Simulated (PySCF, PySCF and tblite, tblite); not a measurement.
# C₈H₁₃FO: conformers and averaged spectra, part 2 of 4

PySCF and tblite. Atoms count from 0. Earlier steps stand in the parts before.

## Step 6: Shieldings, conformer 2: PBE0/6-31G*

The job: settings as JSON, then the geometry in Å.

```
{"job": {"xc": "PBE0", "basis": "6-31G*", "kind": "nmr", "pop": false}, "charge": 0, "multiplicity": 1}
C      3.459536    -0.131408     0.140349
O      2.322062     0.689589     0.209920
C      1.091653     0.089887     0.225463
C      0.852262    -1.215288     0.168465
C     -0.532814    -1.792069     0.193653
C     -1.568169    -0.775637     0.665643
C     -1.354794     0.549029    -0.062941
C     -2.475462     1.532626     0.255433
F     -2.333756     2.685457    -0.479634
C      0.003593     1.122352     0.336783
H      3.514936    -0.810873     0.997402
H      4.315250     0.541653     0.154722
H      3.473267    -0.717687    -0.784358
H      1.650833    -1.934716     0.076596
H     -0.548349    -2.667886     0.847584
H     -0.792451    -2.140580    -0.812425
H     -2.574492    -1.157122     0.481228
H     -1.459354    -0.613283     1.739863
H     -1.359505     0.367212    -1.142681
H     -2.463368     1.829348     1.309694
H     -3.456057     1.118132    -0.002256
H      0.263763     1.974680    -0.293168
H     -0.033335     1.483572     1.369420
```

Output:

```text
coarse grid: 18920 points
cycle   1  E = -487.1304937608  dE =  1.382e+00  |g| = 6.998e-01  |ddm| = 4.326e+00
cycle   2  E = -487.0825584777  dE =  4.794e-02  |g| = 8.963e-01  |ddm| = 1.448e+00
cycle   3  E = -487.2289122173  dE = -1.464e-01  |g| = 9.159e-02  |ddm| = 8.320e-01
cycle   4  E = -487.2302281073  dE = -1.316e-03  |g| = 4.560e-02  |ddm| = 1.156e-01
cycle   5  E = -487.2306748406  dE = -4.467e-04  |g| = 1.359e-02  |ddm| = 5.535e-02
cycle   6  E = -487.2307156539  dE = -4.081e-05  |g| = 4.403e-03  |ddm| = 1.735e-02
cycle   7  E = -487.2307202961  dE = -4.642e-06  |g| = 8.897e-04  |ddm| = 5.254e-03
final grid: 182312 points
cycle   8  E = -487.1600667339  dE = -5.755e-05  |g| = 1.318e-02  |ddm| = 3.893e-02
cycle   9  E = -487.1600348510  dE =  3.188e-05  |g| = 1.855e-02  |ddm| = 2.768e-02
cycle  10  E = -487.1601053511  dE = -7.050e-05  |g| = 2.165e-03  |ddm| = 1.683e-02
cycle  11  E = -487.1601063862  dE = -1.035e-06  |g| = 4.741e-04  |ddm| = 2.527e-03
cycle  12  E = -487.1601064327  dE = -4.646e-08  |g| = 1.750e-04  |ddm| = 6.140e-04
cycle  13  E = -487.1601064395  dE = -6.770e-09  |g| = 3.618e-05  |ddm| = 1.787e-04
cycle  14  E = -487.1601064398  dE = -2.835e-10  |g| = 1.127e-05  |ddm| = 4.390e-05
converged SCF energy = -487.1601064398

GIAO shielding tensors (ppm)
atom      isotropic    diamagn.    paramagn.     s11        s22        s33       span
  0 C      143.884     243.186     -99.302    115.774    128.611    187.267     71.492
  1 O      238.151     392.081    -153.930    138.654    275.482    300.318    161.665
  2 C       47.957     248.206    -200.249    -38.952     68.017    114.805    153.756
  3 C      107.087     256.637    -149.549     38.068    106.428    176.766    138.698
  4 C      170.516     245.201     -74.685    164.962    170.469    176.118     11.157
  5 C      171.424     246.145     -74.721    166.051    171.680    176.540     10.489
  6 C      158.958     242.663     -83.705    145.801    161.247    169.825     24.024
  7 C      110.163     241.807    -131.644     75.588     99.395    155.506     79.919
  8 F      427.566     471.169     -43.603    390.107    430.996    461.596     71.490
  9 C      162.263     249.389     -87.126    148.980    161.523    176.287     27.308
 10 H       28.926      27.974       0.952     25.590     26.653     34.535      8.944
 11 H       28.486      28.024       0.462     24.328     26.844     34.287      9.959
 12 H       28.880      28.298       0.583     25.468     26.663     34.511      9.043
 13 H       28.060      31.779      -3.720     24.172     29.115     30.892      6.721
 14 H       30.264      29.646       0.618     25.282     28.768     36.741     11.459
 15 H       30.078      30.411      -0.334     25.727     28.327     36.179     10.453
 16 H       31.070      30.830       0.240     26.039     30.209     36.963     10.924
 17 H       31.319      31.452      -0.133     27.404     30.054     36.497      9.092
 18 H       30.160      31.520      -1.361     27.432     28.691     34.356      6.925
 19 H       28.011      28.821      -0.811     23.752     29.639     30.641      6.889
 20 H       27.667      28.403      -0.737     22.671     29.569     30.760      8.089
 21 H       29.818      31.317      -1.499     24.337     30.974     34.143      9.806
 22 H       30.434      31.880      -1.446     26.630     29.800     34.872      8.242
```

It took 30 s on 1 thread of Arm Neoverse V1, shared host; peak memory 0.79 GiB.

In short: HOMO -6.01 eV, LUMO 1.50 eV; dipole 2.29 D.

## Step 7: Shieldings, conformer 3: PBE0/6-31G*

The job: settings as JSON, then the geometry in Å.

```
{"job": {"xc": "PBE0", "basis": "6-31G*", "kind": "nmr", "pop": false}, "charge": 0, "multiplicity": 1}
C      3.395371     0.255558    -0.643963
O      2.101816     0.196426    -1.187582
C      1.041897     0.087218    -0.326327
C      1.108358     0.004679     0.997232
C     -0.107324    -0.120705     1.867698
C     -1.390094     0.222962     1.118046
C     -1.400055    -0.473101    -0.242269
C     -2.735645    -0.288557    -0.957460
F     -3.009378     1.044194    -1.154073
C     -0.254258     0.078763    -1.088955
H      3.512693     1.120812     0.016603
H      4.071317     0.352523    -1.492001
H      3.638106    -0.656136    -0.087937
H      2.053270     0.001203     1.518047
H      0.000479     0.534077     2.736283
H     -0.167449    -1.147283     2.248146
H     -2.257808    -0.082629     1.706586
H     -1.450687     1.301009     0.961005
H     -1.258650    -1.549066    -0.094663
H     -3.564601    -0.690894    -0.365682
H     -2.725061    -0.752495    -1.949458
H     -0.116882    -0.512738    -1.996735
H     -0.490168     1.101165    -1.398284
```

Output:

```text
coarse grid: 18920 points
cycle   1  E = -487.1305648605  dE =  1.383e+00  |g| = 7.006e-01  |ddm| = 4.325e+00
cycle   2  E = -487.0799112996  dE =  5.065e-02  |g| = 9.035e-01  |ddm| = 1.439e+00
cycle   3  E = -487.2299162405  dE = -1.500e-01  |g| = 8.714e-02  |ddm| = 8.266e-01
cycle   4  E = -487.2310772160  dE = -1.161e-03  |g| = 4.451e-02  |ddm| = 1.101e-01
cycle   5  E = -487.2315061326  dE = -4.289e-04  |g| = 1.315e-02  |ddm| = 5.396e-02
cycle   6  E = -487.2315431492  dE = -3.702e-05  |g| = 4.613e-03  |ddm| = 1.710e-02
cycle   7  E = -487.2315481875  dE = -5.038e-06  |g| = 8.264e-04  |ddm| = 5.329e-03
final grid: 182312 points
cycle   8  E = -487.1604944382  dE = -5.254e-05  |g| = 1.265e-02  |ddm| = 3.730e-02
cycle   9  E = -487.1604649062  dE =  2.953e-05  |g| = 1.781e-02  |ddm| = 2.647e-02
cycle  10  E = -487.1605301343  dE = -6.523e-05  |g| = 2.104e-03  |ddm| = 1.595e-02
cycle  11  E = -487.1605311195  dE = -9.852e-07  |g| = 4.579e-04  |ddm| = 2.467e-03
cycle  12  E = -487.1605311627  dE = -4.314e-08  |g| = 1.654e-04  |ddm| = 5.765e-04
cycle  13  E = -487.1605311687  dE = -6.020e-09  |g| = 3.631e-05  |ddm| = 1.689e-04
cycle  14  E = -487.1605311690  dE = -2.824e-10  |g| = 1.065e-05  |ddm| = 4.400e-05
converged SCF energy = -487.1605311690

GIAO shielding tensors (ppm)
atom      isotropic    diamagn.    paramagn.     s11        s22        s33       span
  0 C      143.875     243.106     -99.232    115.706    128.561    187.357     71.650
  1 O      238.044     392.243    -154.199    139.440    276.013    298.680    159.240
  2 C       47.654     248.159    -200.505    -38.254     67.946    113.271    151.525
  3 C      107.196     256.651    -149.454     37.744    106.286    177.558    139.814
  4 C      170.059     245.327     -75.268    164.878    169.013    176.285     11.407
  5 C      169.410     245.484     -76.074    162.016    170.236    175.979     13.963
  6 C      159.247     243.460     -84.213    148.462    159.398    169.881     21.419
  7 C      111.601     239.727    -128.126     82.757    102.930    149.118     66.360
  8 F      441.029     473.608     -32.578    405.834    452.226    465.028     59.194
  9 C      164.889     249.925     -85.036    149.115    168.087    177.465     28.350
 10 H       28.922      28.102       0.820     25.569     26.655     34.543      8.973
 11 H       28.503      28.041       0.461     24.329     26.867     34.313      9.984
 12 H       28.886      28.145       0.740     25.489     26.672     34.496      9.007
 13 H       28.052      31.740      -3.689     24.152     29.081     30.921      6.769
 14 H       30.197      29.758       0.439     25.135     28.781     36.674     11.539
 15 H       30.101      30.334      -0.233     25.655     28.490     36.158     10.503
 16 H       30.802      30.983      -0.181     25.603     29.956     36.847     11.244
 17 H       30.527      31.213      -0.686     26.134     30.327     35.121      8.987
 18 H       30.820      31.581      -0.761     28.321     28.725     35.415      7.094
 19 H       27.718      28.002      -0.284     23.417     27.833     31.904      8.487
 20 H       27.718      28.005      -0.287     23.548     27.672     31.933      8.384
 21 H       30.496      31.804      -1.308     25.396     30.377     35.715     10.319
 22 H       29.738      31.618      -1.880     25.222     30.385     33.606      8.384
```

Wall time 31 s (1 thread of Arm Neoverse V1, shared host); peak memory 0.8 GiB.

This run: HOMO -5.97 eV, LUMO 1.60 eV; dipole 1.91 D.

## Step 8: Shieldings, conformer 4: PBE0/6-31G*

The job: settings as JSON, then the geometry in Å.

```
{"job": {"xc": "PBE0", "basis": "6-31G*", "kind": "nmr", "pop": false}, "charge": 0, "multiplicity": 1}
C      3.296538    -0.001716     0.077389
O      2.197141     0.334246    -0.729345
C      0.950481    -0.060027    -0.323629
C      0.661533    -0.717514     0.794048
C     -0.734152    -1.118224     1.171057
C     -1.706016    -0.995878     0.000479
C     -1.496787     0.314216    -0.758177
C     -1.734535     1.523076     0.143662
F     -1.843883     2.664684    -0.616612
C     -0.083346     0.342484    -1.339881
H      3.225952     0.464241     1.065933
H      4.174624     0.380838    -0.440353
H      3.386997    -1.086429     0.197516
H      1.425713    -0.982830     1.508188
H     -1.074322    -0.496878     2.006999
H     -0.725518    -2.150492     1.531594
H     -1.537669    -1.821217    -0.693585
H     -2.734006    -1.065363     0.361698
H     -2.219756     0.377850    -1.578684
H     -0.900580     1.686145     0.831547
H     -2.673740     1.430111     0.699323
H     -0.018247    -0.336876    -2.194160
H      0.158824     1.342538    -1.704931
```

Output:

```text
coarse grid: 18920 points
cycle   1  E = -487.1298326402  dE =  1.384e+00  |g| = 6.986e-01  |ddm| = 4.330e+00
cycle   2  E = -487.0838817811  dE =  4.595e-02  |g| = 8.901e-01  |ddm| = 1.405e+00
cycle   3  E = -487.2274476610  dE = -1.436e-01  |g| = 9.539e-02  |ddm| = 8.036e-01
cycle   4  E = -487.2288480822  dE = -1.400e-03  |g| = 4.843e-02  |ddm| = 1.228e-01
cycle   5  E = -487.2293587945  dE = -5.107e-04  |g| = 1.277e-02  |ddm| = 5.793e-02
cycle   6  E = -487.2293940972  dE = -3.530e-05  |g| = 4.728e-03  |ddm| = 1.708e-02
cycle   7  E = -487.2293995323  dE = -5.435e-06  |g| = 7.901e-04  |ddm| = 5.587e-03
final grid: 182312 points
cycle   8  E = -487.1585922850  dE = -5.656e-05  |g| = 1.281e-02  |ddm| = 3.926e-02
cycle   9  E = -487.1585592989  dE =  3.299e-05  |g| = 1.839e-02  |ddm| = 2.755e-02
cycle  10  E = -487.1586289402  dE = -6.964e-05  |g| = 2.044e-03  |ddm| = 1.680e-02
cycle  11  E = -487.1586298654  dE = -9.252e-07  |g| = 4.899e-04  |ddm| = 2.473e-03
cycle  12  E = -487.1586299160  dE = -5.063e-08  |g| = 1.706e-04  |ddm| = 6.258e-04
cycle  13  E = -487.1586299224  dE = -6.372e-09  |g| = 4.019e-05  |ddm| = 1.741e-04
cycle  14  E = -487.1586299227  dE = -3.629e-10  |g| = 9.079e-06  |ddm| = 4.927e-05
converged SCF energy = -487.1586299227

GIAO shielding tensors (ppm)
atom      isotropic    diamagn.    paramagn.     s11        s22        s33       span
  0 C      143.993     243.684     -99.691    115.572    129.201    187.206     71.634
  1 O      237.044     391.795    -154.751    135.794    275.875    299.462    163.669
  2 C       49.005     247.871    -198.866    -39.555     69.114    117.456    157.011
  3 C      107.816     256.764    -148.949     38.064    107.759    177.624    139.561
  4 C      173.741     245.737     -71.996    166.787    173.060    181.376     14.589
  5 C      170.785     244.931     -74.146    164.506    171.827    176.022     11.515
  6 C      161.357     240.329     -78.972    148.335    166.035    169.701     21.366
  7 C      113.435     245.393    -131.958     79.276    100.045    160.984     81.708
  8 F      432.041     468.660     -36.619    398.896    429.478    467.749     68.853
  9 C      165.952     248.795     -82.843    157.819    162.559    177.478     19.659
 10 H       28.860      28.544       0.317     25.422     26.693     34.466      9.043
 11 H       28.467      28.127       0.340     24.323     26.782     34.295      9.972
 12 H       28.923      28.167       0.756     25.531     26.633     34.605      9.074
 13 H       28.058      32.114      -4.056     24.115     29.235     30.823      6.708
 14 H       30.382      30.699      -0.317     26.926     28.450     35.770      8.843
 15 H       30.358      29.752       0.606     25.325     28.765     36.983     11.658
 16 H       30.705      30.509       0.196     26.668     28.626     36.823     10.155
 17 H       30.804      30.251       0.553     26.511     29.069     36.833     10.323
 18 H       30.159      29.782       0.376     26.768     27.884     35.824      9.056
 19 H       27.417      30.305      -2.888     22.804     28.548     30.898      8.094
 20 H       27.784      29.493      -1.709     22.522     30.379     30.450      7.927
 21 H       30.070      30.618      -0.549     25.817     28.727     35.665      9.848
 22 H       29.964      30.968      -1.004     25.192     30.580     34.120      8.928
```

It took 31 s on 1 thread of Arm Neoverse V1, shared host; peak memory 0.86 GiB.

This run: HOMO -6.07 eV, LUMO 1.47 eV; dipole 2.32 D.

## Step 9: Shieldings, conformer 5: PBE0/6-31G*

The job: settings as JSON, then the geometry in Å.

```
{"job": {"xc": "PBE0", "basis": "6-31G*", "kind": "nmr", "pop": false}, "charge": 0, "multiplicity": 1}
C      3.244170     0.623647    -0.048368
O      1.998490     1.134610    -0.449311
C      0.894992     0.333423    -0.306943
C      0.870413    -0.883783     0.222527
C     -0.383376    -1.696690     0.349957
C     -1.546341    -1.114895    -0.450096
C     -1.616973     0.408926    -0.325559
C     -1.848575     0.855635     1.116152
F     -3.015398     0.318814     1.608632
C     -0.324067     1.019028    -0.863253
H      3.973912     1.396638    -0.283678
H      3.493784    -0.292105    -0.594189
H      3.266332     0.418401     1.027113
H      1.761536    -1.346074     0.618526
H     -0.656156    -1.769674     1.408230
H     -0.185553    -2.717334     0.011111
H     -1.419776    -1.362517    -1.505774
H     -2.484605    -1.555520    -0.109673
H     -2.462375     0.770295    -0.921380
H     -1.957813     1.943570     1.177911
H     -1.042769     0.527936     1.777452
H     -0.303926     0.932086    -1.953003
H     -0.260678     2.082567    -0.623881
```

Output:

```text
coarse grid: 18920 points
cycle   1  E = -487.1326715584  dE =  1.379e+00  |g| = 6.958e-01  |ddm| = 4.334e+00
cycle   2  E = -487.0877543032  dE =  4.492e-02  |g| = 8.833e-01  |ddm| = 1.398e+00
cycle   3  E = -487.2298532495  dE = -1.421e-01  |g| = 8.741e-02  |ddm| = 7.931e-01
cycle   4  E = -487.2310792798  dE = -1.226e-03  |g| = 4.243e-02  |ddm| = 1.116e-01
cycle   5  E = -487.2314717259  dE = -3.924e-04  |g| = 1.105e-02  |ddm| = 5.175e-02
cycle   6  E = -487.2314951169  dE = -2.339e-05  |g| = 5.021e-03  |ddm| = 1.585e-02
cycle   7  E = -487.2315012371  dE = -6.120e-06  |g| = 8.350e-04  |ddm| = 5.726e-03
final grid: 182312 points
cycle   8  E = -487.1591799655  dE = -5.750e-05  |g| = 1.267e-02  |ddm| = 4.012e-02
cycle   9  E = -487.1591491533  dE =  3.081e-05  |g| = 1.798e-02  |ddm| = 2.741e-02
cycle  10  E = -487.1592161671  dE = -6.701e-05  |g| = 1.974e-03  |ddm| = 1.650e-02
cycle  11  E = -487.1592170045  dE = -8.374e-07  |g| = 4.888e-04  |ddm| = 2.325e-03
cycle  12  E = -487.1592170542  dE = -4.971e-08  |g| = 1.732e-04  |ddm| = 6.291e-04
cycle  13  E = -487.1592170606  dE = -6.445e-09  |g| = 4.123e-05  |ddm| = 1.810e-04
cycle  14  E = -487.1592170610  dE = -3.838e-10  |g| = 9.775e-06  |ddm| = 5.127e-05
converged SCF energy = -487.1592170610

GIAO shielding tensors (ppm)
atom      isotropic    diamagn.    paramagn.     s11        s22        s33       span
  0 C      144.013     243.677     -99.664    115.665    129.030    187.345     71.681
  1 O      237.770     391.914    -154.144    138.982    276.674    297.653    158.670
  2 C       49.596     247.968    -198.372    -39.026     70.876    116.939    155.965
  3 C      107.215     256.839    -149.624     37.514    106.246    177.886    140.372
  4 C      175.316     245.368     -70.053    166.918    173.170    185.860     18.942
  5 C      173.277     244.396     -71.119    166.747    175.739    177.346     10.599
  6 C      162.352     240.660     -78.308    156.209    161.682    169.165     12.956
  7 C      115.766     246.450    -130.684     77.026     99.156    171.116     94.090
  8 F      431.039     467.347     -36.308    400.052    426.916    466.151     66.099
  9 C      166.491     249.364     -82.874    158.136    165.191    176.145     18.010
 10 H       28.537      28.150       0.388     24.389     26.846     34.376      9.987
 11 H       28.964      28.175       0.788     25.578     26.672     34.641      9.063
 12 H       28.916      28.541       0.375     25.446     26.786     34.516      9.070
 13 H       28.047      32.088      -4.041     24.060     29.283     30.797      6.737
 14 H       29.894      30.436      -0.542     25.961     28.220     35.503      9.543
 15 H       30.278      29.623       0.654     25.227     28.713     36.894     11.667
 16 H       30.811      30.551       0.260     26.232     29.044     37.158     10.926
 17 H       30.239      29.874       0.365     26.081     28.709     35.927      9.846
 18 H       30.104      29.889       0.215     26.718     27.447     36.148      9.430
 19 H       27.828      29.613      -1.785     22.553     29.953     30.978      8.424
 20 H       27.494      30.548      -3.054     23.214     28.880     30.387      7.174
 21 H       29.971      30.681      -0.709     25.913     28.462     35.539      9.626
 22 H       30.802      31.467      -0.665     26.243     30.715     35.449      9.206
```

Wall time 31 s (1 thread of Arm Neoverse V1, shared host); peak memory 0.8 GiB.

In short: HOMO -6.06 eV, LUMO 1.49 eV; dipole 1.92 D.

(Part 2 of 4 ends here.)
